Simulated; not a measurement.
**CaO: response at fixed volumes**

The task, for CaO: find the volume at zero pressure and compute its response at set volumes.

Computed with an electronic-structure code (DFT PBE, scalar-relativistic, plane waves, PAW, unless a step's input says otherwise).

## (1) The starting structure

It takes space group Fm-3m (No. 225, cubic). Conventional cell: a = 4.800 Å, b = 4.800 Å, c = 4.800 Å, α = 90.00°, β = 90.00°, γ = 90.00°. Ca (site symmetry m-3m) has 6 O at 2.40 Å as nearest neighbours. Around O (site symmetry m-3m) lie 6 Ca at 2.40 Å.

Coordinates:

```
CELL_PARAMETERS angstrom
0.00000 2.40000 2.40000
2.40000 0.00000 2.40000
2.40000 2.40000 0.00000
ATOMIC_POSITIONS crystal
Ca 0.00000 0.00000 0.00000
O 0.50000 0.50000 0.50000
```

This is a trial structure built by rule; it need not be a known or stable form of this composition.

The cell is the ideal cubic rocksalt prototype; whether it is the stable structure of this composition wasn't checked.

## (2) Seeking zero pressure, try 1

Contents of input.yaml:

```yaml
crystal:
  lattice:
    - [0.0, 2.4, 2.4]
    - [2.4, 0.0, 2.4]
    - [2.4, 2.4, 0.0]
  atoms:
    - { symbol: Ca, position: [0.0, 0.0, 0.0] }
    - { symbol: O, position: [0.5, 0.5, 0.5] }
basis:
  ecutwfc: 420
kpoints:
  mp_grid: { grid: [6, 6, 6] }
hamiltonian:
  xc: pbe
scf:
  occupations: { method: gaussian, width: 0.05 }
output:
  forces: true
  stress: true
  eigenvalues: true
```

Run with:

```bash
$ dft run input.yaml --threads 1 --pin off --max-ram 1228MiB --backend cpu --events-out ev --progress --plain --runs-dir out
```

Standard output (excerpt; [...] marks lines left out):

```text
[...]
SCF converged after 8 iterations
Free energy (F): -2387.719217 eV
[...]
E sigma→0 (E₀):  -2387.719217 eV
Fermi energy:    9.565361 eV
[...]
--- Forces (eV/Å), atoms counted from 1 ---
  atom   1  Ca    -0.00000000     0.00000000     0.00000000
  atom   2  O      0.00000000     0.00000000    -0.00000000
[...]
--- Stress (GPa, compression-positive) ---
        2.112060       0.000000      -0.000000
       -0.000000       2.112060      -0.000000
       -0.000000      -0.000000       2.112060
  P = ⅓ Tr σ = 2.1121 GPa (21.121 kbar)
--- Band table (eV; the first three rows and the last of 16) ---
  k-point 0: bands = ["-29.8840", "-10.6464", "-10.6464", "-10.6464", "-7.7852", "7.7385", "7.7385", "7.7385", "12.5021", "13.9861", "13.9861", "13.9861"]
[...]
```

Run time: 1 s. Hardware: 1 thread of an Arm CPU, shared host; peak memory 0.31 GiB.

## (3) Coarse point 2 of the search for the rest volume

input.yaml, as its differences from that of step 2:

```diff
@@ -2,5 +2,5 @@
   lattice:
-    - [0.0, 2.4, 2.4]
-    - [2.4, 0.0, 2.4]
-    - [2.4, 2.4, 0.0]
+    - [0.0, 2.4139985904, 2.4139985904]
+    - [2.4139985904, 0.0, 2.4139985904]
+    - [2.4139985904, 2.4139985904, 0.0]
   atoms:
```

Run with:

```bash
$ dft run input.yaml --threads 1 --pin off --max-ram 1228MiB --backend cpu --events-out ev --progress --plain --runs-dir out
```

Standard output (excerpt; [...] marks lines left out):

```text
[...]
SCF converged after 7 iterations
Free energy (F): -2387.722764 eV
[...]
E sigma→0 (E₀):  -2387.722764 eV
Fermi energy:    9.375804 eV
[...]
--- Forces (eV/Å), atoms counted from 1 ---
  atom   1  Ca    -0.00000000     0.00000000    -0.00000000
  atom   2  O      0.00000000    -0.00000000    -0.00000000
[...]
--- Stress (GPa, compression-positive) ---
        0.187055       0.000000      -0.000000
       -0.000000       0.187055      -0.000000
       -0.000000       0.000000       0.187055
  P = ⅓ Tr σ = 0.1871 GPa (1.871 kbar)
--- Band table (eV; the first three rows and the last of 16) ---
  k-point 0: bands = ["-30.1479", "-10.9225", "-10.9225", "-10.9225", "-7.9438", "7.5471", "7.5471", "7.5471", "12.1687", "13.7508", "13.7508", "13.7508"]
[...]
```

It took 0.99 s on 1 thread of an Arm CPU, shared host; peak memory 0.31 GiB.

Symmetry fixes shape and atoms, so only the volume is sought, on a coarse mesh:

```
try  volume (Å³/atom)  pressure (GPa)
  1            13.824            2.11
  2            14.067            0.19
```

## (4) Single point at 1.000 V0

Contents of input.yaml:

```yaml
crystal:
  lattice:
    - [0.0, 2.414, 2.414]
    - [2.414, 0.0, 2.414]
    - [2.414, 2.414, 0.0]
  atoms:
    - { symbol: Ca, position: [0.0, 0.0, 0.0] }
    - { symbol: O, position: [0.5, 0.5, 0.5] }
basis:
  ecutwfc: 420
kpoints:
  mp_grid: { grid: [8, 8, 8] }
hamiltonian:
  xc: pbe
scf:
  occupations: { method: gaussian, width: 0.02 }
output:
  forces: true
  stress: true
  eigenvalues: true
```

Run with:

```bash
$ dft run input.yaml --threads 1 --pin off --max-ram 1228MiB --backend cpu --events-out ev --progress --plain --runs-dir out
```

Standard output (excerpt; [...] marks lines left out):

```text
Warning: RAYON_NUM_THREADS=1 ignored (pool sized by the plan → 1); use --threads N
[...]
Pseudopotentials: kind: paw
Pseudopotential: Ca, paw, valence charge 10, recommended cutoff 420 eV (normal), Ca.paw
Pseudopotential: O, paw, valence charge 6, recommended cutoff 420 eV (normal), O.paw
Functional definition: PBE
[...]
Crystal: 2 atoms, lattice volume = 28.135 Å³
Basis set: ecut = 420 eV, 537 PW (Γ), exchange–correlation on 48×48×48 points (8 copies of the dense FFT grid, shifted against one another)
Bands: 12, of which v1, the nominal top of the filled ones, is band 8 counted from 1 (7 counted from 0)
Symmetry: 48 space group operations
Space group: Fm-3m (ITA 225), of the structure as read, at distance tolerance 3.0e-5 Å
k-points: 29 of 512
[...]
SCF iter   1: F=—  HF=-2387.722795 eV  |F-HF|=—  |Δ(HF+E_count)|=         —  Δρ=1.21e-3  dr2=3.49e-4  ethr=1.77e-3  ⟨swp⟩=7.4  Hψ=2476  notcnv=0
[...]
SCF iter   7: F=-2387.722812 eV  HF=-2387.722812 eV  |F-HF|=7.37e-8  |Δ(HF+E_count)|=   1.57e-7  Δρ=1.70e-5  dr2=8.55e-8  ethr=6.25e-10  ⟨swp⟩=2.9  Hψ=1167  notcnv=0
[...]
SCF converged after 7 iterations
Free energy (F): -2387.722812 eV
[...]
E sigma→0 (E₀):  -2387.722812 eV
Fermi energy:    9.375597 eV
[...]
--- Forces (eV/Å), atoms counted from 1 ---
  atom   1  Ca    -0.00000000     0.00000000     0.00000000
  atom   2  O      0.00000000    -0.00000000    -0.00000000
[...]
--- Stress (GPa, compression-positive) ---
        0.185577      -0.000000      -0.000000
        0.000000       0.185577      -0.000000
        0.000000       0.000000       0.185577
  P = ⅓ Tr σ = 0.1856 GPa (1.856 kbar)
--- Band table (eV; the first three rows and the last of 29) ---
  k-point 0: bands = ["-30.1479", "-10.9224", "-10.9224", "-10.9224", "-7.9442", "7.5467", "7.5467", "7.5467", "12.1686", "13.7508", "13.7508", "13.7508"]
[...]
```

Wall time 1.4 s (1 thread of an Arm CPU, shared host); peak memory 0.32 GiB.

## (5) Changed: mixing.algorithm msr1, mixing.beta 0.2, mixing.ndim 4

input.yaml, as its differences from that of step 4:

```diff
@@ -16,5 +16,6 @@
   occupations: { method: gaussian, width: 0.02 }
+  mixing: { algorithm: msr1, beta: 0.2, ndim: 4 }
 output:
   forces: true
+  eigenvalues: true
   stress: true
-  eigenvalues: true
```

Run with:

```bash
$ dft run input.yaml --threads 1 --pin off --max-ram 1228MiB --backend cpu --events-out ev --progress --plain --runs-dir out
```

Standard output:

```text
Warning: RAYON_NUM_THREADS=1 ignored (pool sized by the plan → 1); use --threads N
Engine: dft, aarch64-unknown-linux-gnu
[... 4 set-up lines as earlier in the session ...]
  parameter kappa = 0.804
  parameter beta = 0.06672455060314922
  exchange = pbe_x(kappa = kappa, mu = beta*pi^2/3)
  correlation = pbe_c(beta = beta)
Crystal: 2 atoms, lattice volume = 28.135 Å³
Basis set: ecut = 420 eV, 537 PW (Γ), exchange–correlation on 48×48×48 points (8 copies of the dense FFT grid, shifted against one another)
Bands: 12, of which v1, the nominal top of the filled ones, is band 8 counted from 1 (7 counted from 0)
[... 2 set-up lines as earlier in the session ...]
k-points: 29 of 512
Non-local potential: Ca, projectors of the file, l = 0: 3, l = 1: 2, l = 2: 2
Non-local potential: O, projectors of the file, l = 0: 2, l = 1: 2, l = 2: 1
PAW form: soft (Blöchl's): semilocal exchange-correlation on the pseudo side does not see the compensation charge
PAW one-centre angular grid: Ca, 110 points (default); XC on 64 Gauss nodes
PAW one-centre angular grid: O, 110 points (default); XC on 64 Gauss nodes
Initial density: superposition of atomic densities (neutral atoms: chi_scale 0, normalization atom), corrected by the library's trained network
Initial wavefunctions: pseudopotential atomic-orbital guess
Functional: x = pbe(κ = 0.804, μ = 0.2195149727645171), c = pbe(β = 0.06672455060314922)
SCF iter   1: F=—  HF=-2387.722795 eV  |F-HF|=—  |Δ(HF+E_count)|=         —  Δρ=1.21e-3  dr2=3.49e-4  ethr=1.77e-3  ⟨swp⟩=7.4  Hψ=2476  notcnv=0
preconditioner: auto → none  [insulator: Δε(μ)=3.657 eV  Ē_g=18.060 eV  σ=0.020 eV  W_gap=1.00  n_scr=8 (ndim 4)  ℏωp=26.2 eV  f_vac=0.000  D(μ)=0.00/eV (n_scr^D=0)  ε∞_Penn≈3.1]
SCF iter   2: F=—  HF=-2387.722689 eV  |F-HF|=—  |Δ(HF+E_count)|=   1.06e-4  Δρ=9.66e-4  dr2=2.49e-4  ethr=2.18e-6  ⟨swp⟩=2.0  Hψ=806  notcnv=0
SCF iter   3: F=—  HF=-2387.722670 eV  |F-HF|=—  |Δ(HF+E_count)|=   1.89e-5  Δρ=5.93e-4  dr2=8.68e-5  ethr=1.55e-6  ⟨swp⟩=1.0  Hψ=348  notcnv=0
SCF iter   4: F=—  HF=-2387.722678 eV  |F-HF|=—  |Δ(HF+E_count)|=   8.44e-6  Δρ=4.25e-4  dr2=3.24e-5  ethr=5.42e-7  ⟨swp⟩=1.0  Hψ=348  notcnv=0
SCF iter   5: F=—  HF=-2387.722727 eV  |F-HF|=—  |Δ(HF+E_count)|=   4.86e-5  Δρ=5.85e-4  dr2=6.82e-5  ethr=2.03e-7  ⟨swp⟩=2.0  Hψ=464  notcnv=0
SCF iter   6: F=—  HF=-2387.722780 eV  |F-HF|=—  |Δ(HF+E_count)|=   5.25e-5  Δρ=2.07e-4  dr2=4.59e-6  ethr=2.03e-7  ⟨swp⟩=2.0  Hψ=435  notcnv=0
SCF iter   7: F=—  HF=-2387.722811 eV  |F-HF|=—  |Δ(HF+E_count)|=   3.19e-5  Δρ=3.53e-5  dr2=1.49e-7  ethr=2.87e-8  ⟨swp⟩=2.0  Hψ=436  notcnv=0
SCF iter   8: F=-2387.722812 eV  HF=-2387.722812 eV  |F-HF|=3.22e-9  |Δ(HF+E_count)|=   7.82e-7  Δρ=2.87e-6  dr2=8.22e-10  ethr=6.25e-10  ⟨swp⟩=4.9  Hψ=1465  notcnv=0
SCF 1 converged in 8 iterations: F = -2387.722812 eV  dr2 = 8.22e-10
SCF converged after 8 iterations
Free energy (F): -2387.722812 eV
Harris-Foulkes:  -2387.722812 eV  (|F-HF|=3.22e-9)
Internal energy: -2387.722812 eV  (E = F + TS)
E sigma→0 (E₀):  -2387.722812 eV
Fermi energy:    9.375729 eV
--- Per-component energies (eV) ---
  E_band       = -103.611841
  E_kinetic    = 455.748115
  E_local      = -898.607127  (includes V_loc(G=0)·N_el)
  E_nonlocal   = 111.447399
  E_hartree    = 298.003609
  E_xc         = -213.187131
  E_vxc        = -268.207543  (∫ρ·V_xc dr)
  E_paw        = -1016.255903  (= ΣΔE_a)
  E_vpaw       = -100.001865  (= ΣTr[D̂ρ^β])
  E_aug_tail   = 0.002385  (compensation charges beyond the density's cutoff)
  E_ewald      = -1124.874160
  E_smearing   = -0.000000  (= −TS)
  E_closure    = -0.000000  (closes the sum)
  Σ components = -2387.722812   (vs F -2387.722812, Δ=0.00e0)
--- Forces (eV/Å), atoms counted from 1 ---
  atom   1  Ca    -0.00000000     0.00000000    -0.00000000
  atom   2  O      0.00000000    -0.00000000    -0.00000000
  max |Σ_I F_I| component: 4.93e-30 eV/Å
--- Stress (GPa, compression-positive) ---
        0.186445      -0.000000       0.000000
       -0.000000       0.186445      -0.000000
        0.000000      -0.000000       0.186445
  P = ⅓ Tr σ = 0.1864 GPa (1.864 kbar)
--- Band table (eV; the first three rows and the last of 29) ---
  k-point 0: bands = ["-30.1479", "-10.9225", "-10.9225", "-10.9225", "-7.9439", "7.5470", "7.5470", "7.5470", "12.1686", "13.7507", "13.7507", "13.7507"]
  k-point 1: bands = ["-30.1340", "-11.1179", "-10.9301", "-10.9301", "-7.7381", "7.0196", "7.3437", "7.3437", "12.8487", "13.7087", "14.0090", "14.0090"]
  k-point 2: bands = ["-30.1001", "-11.5151", "-10.9484", "-10.9484", "-7.3143", "6.0363", "6.9069", "6.9069", "13.7670", "14.3015", "14.6863", "14.6863"]
  k-point 28: bands = ["-30.0220", "-11.3217", "-11.3186", "-11.3186", "-7.3483", "6.2906", "6.4931", "6.4931", "13.8270", "13.8270", "15.8442", "16.9970"]
```

Run time: 1.4 s. Hardware: 1 thread of an Arm CPU, shared host; peak memory 0.31 GiB.

```
    run     ending  energy change  pressure (GPa)  gap (eV)  force (eV/Å)  cycles   time
 step 4  converged              0             0.2      3.66          0.00       7  1.4 s
variant  converged   0.0 meV/atom             0.2      3.66          0.00       8  1.4 s
```

Same state: the changed mixing leaves the energy within 0.5 meV/atom. Cost: 8 SCF cycles against 7.

## (6) Elastic constants at 1.000 V0

input.yaml, as its differences from that of step 4:

```diff
@@ -15,3 +15,3 @@
 scf:
-  occupations: { method: gaussian, width: 0.02 }
+  occupations: { method: fixed }
 output:
@@ -20 +20,4 @@
   eigenvalues: true
+elastic:
+  mode: relaxed_ion
+  stencil: two_point
```

Run with:

```bash
$ dft run input.yaml --threads 1 --pin off --max-ram 1228MiB --backend cpu --events-out ev --progress --plain --runs-dir out
```

Standard output (excerpt; [...] marks lines left out):

```text
Warning: RAYON_NUM_THREADS=1 ignored (pool sized by the plan → 1); use --threads N
[...]
[... 4 set-up lines as earlier in the session ...]
[...]
Crystal: 2 atoms, lattice volume = 28.135 Å³
Basis set: ecut = 420 eV, 537 PW (Γ), exchange–correlation on 48×48×48 points (8 copies of the dense FFT grid, shifted against one another)
Bands: 12, of which v1, the nominal top of the filled ones, is band 8 counted from 1 (7 counted from 0)
[... 2 set-up lines as earlier in the session ...]
k-points: 29 of 512
[...]
SCF iter   1: F=—  HF=-2387.722863 eV  |F-HF|=—  |Δ(HF+E_count)|=         —  Δρ=1.16e-3  dr2=3.15e-4  ethr=1.77e-3  ⟨swp⟩=4.6  Hψ=2046  notcnv=0  defer=9
[...]
  moduli (Voigt/Reuss/Hill, GPa): K = 106.26/106.26/106.26   G = 74.47/74.44/74.45   E = 181.07   ν = 0.216
  mechanically stable: yes (min eigenvalue of sym C = 75.73 GPa)
  strain η (Voigt 11):  stress-route row diagonal C_11 = 203.03 GPa, energy-path curvature d²(F+E_count+ΔE)/dδ²/Ω₀ = 204.10 GPa
         δ    σ_11 (GPa)             F (eV)   n_scf  n_hpsi   n_pw
    -2.000e-3      -0.5976       -2387.7226306       9   14529    568   relax 0 steps, max|allowed force component| 3.99e-30 eV/Å
     2.000e-3       0.2146       -2387.7227702       7   12533    568   relax 0 steps, max|allowed force component| 3.80e-30 eV/Å
  strain η (Voigt 23):  stress-route row diagonal C_44 = 75.73 GPa, energy-path curvature d²(F+E_count+ΔE)/dδ²/Ω₀ = 76.68 GPa
         δ    σ_23 (GPa)             F (eV)   n_scf  n_hpsi   n_pw
    -2.000e-3      -0.1515       -2387.7227291       8   22058    568   relax 0 steps, max|allowed force component| 1.21e-29 eV/Å
     2.000e-3       0.1515       -2387.7227291       6   18528    568   relax 0 steps, max|allowed force component| 3.31e-29 eV/Å
```

Run time: 12 s. Hardware: 1 thread of an Arm CPU, shared host; peak memory 0.36 GiB.

What follows for a polycrystal (Hill averages; density 3.310 g/cm³):

| quantity | value |
| --- | --- |
| bulk modulus B | 106.3 GPa |
| shear modulus G | 74.5 GPa |
| B/G | 1.43 |
| universal anisotropy index | 0.00 |
| sound speeds v_l, v_t | 7880, 4743 m/s |
| Debye temperature Θ | 647 K |

## (7) What came out

```
                                                                               quantity                     value
                                   reference volume V0, last point of the coarse search  14.07 Å³/atom at 0.2 GPa
                                                              pressure, gap at 1.000 V0          0.2 GPa, 3.66 eV
                                                            C11, C12, C44 (relaxed-ion)           203, 58, 76 GPa
                                                           B, G, E (Hill) (relaxed-ion)          106, 74, 181 GPa
                                                            Poisson ratio (relaxed-ion)                      0.22
                                                                      Debye temperature                     647 K
step 5, run with mixing.algorithm msr1, mixing.beta 0.2, mixing.ndim 4 (against step 4)              0.0 meV/atom
```

**Reading.** The tensor is positive definite (least eigenvalue 76 GPa), so the crystal resists every homogeneous strain. B/G = 1.43 lies under 1.75, which by Pugh's rule of thumb suggests brittle behaviour; the elastic response is close to isotropic.

These are semilocal Kohn-Sham gaps, which aren't the measured quantity. Such gaps usually fall short of the measured ones.
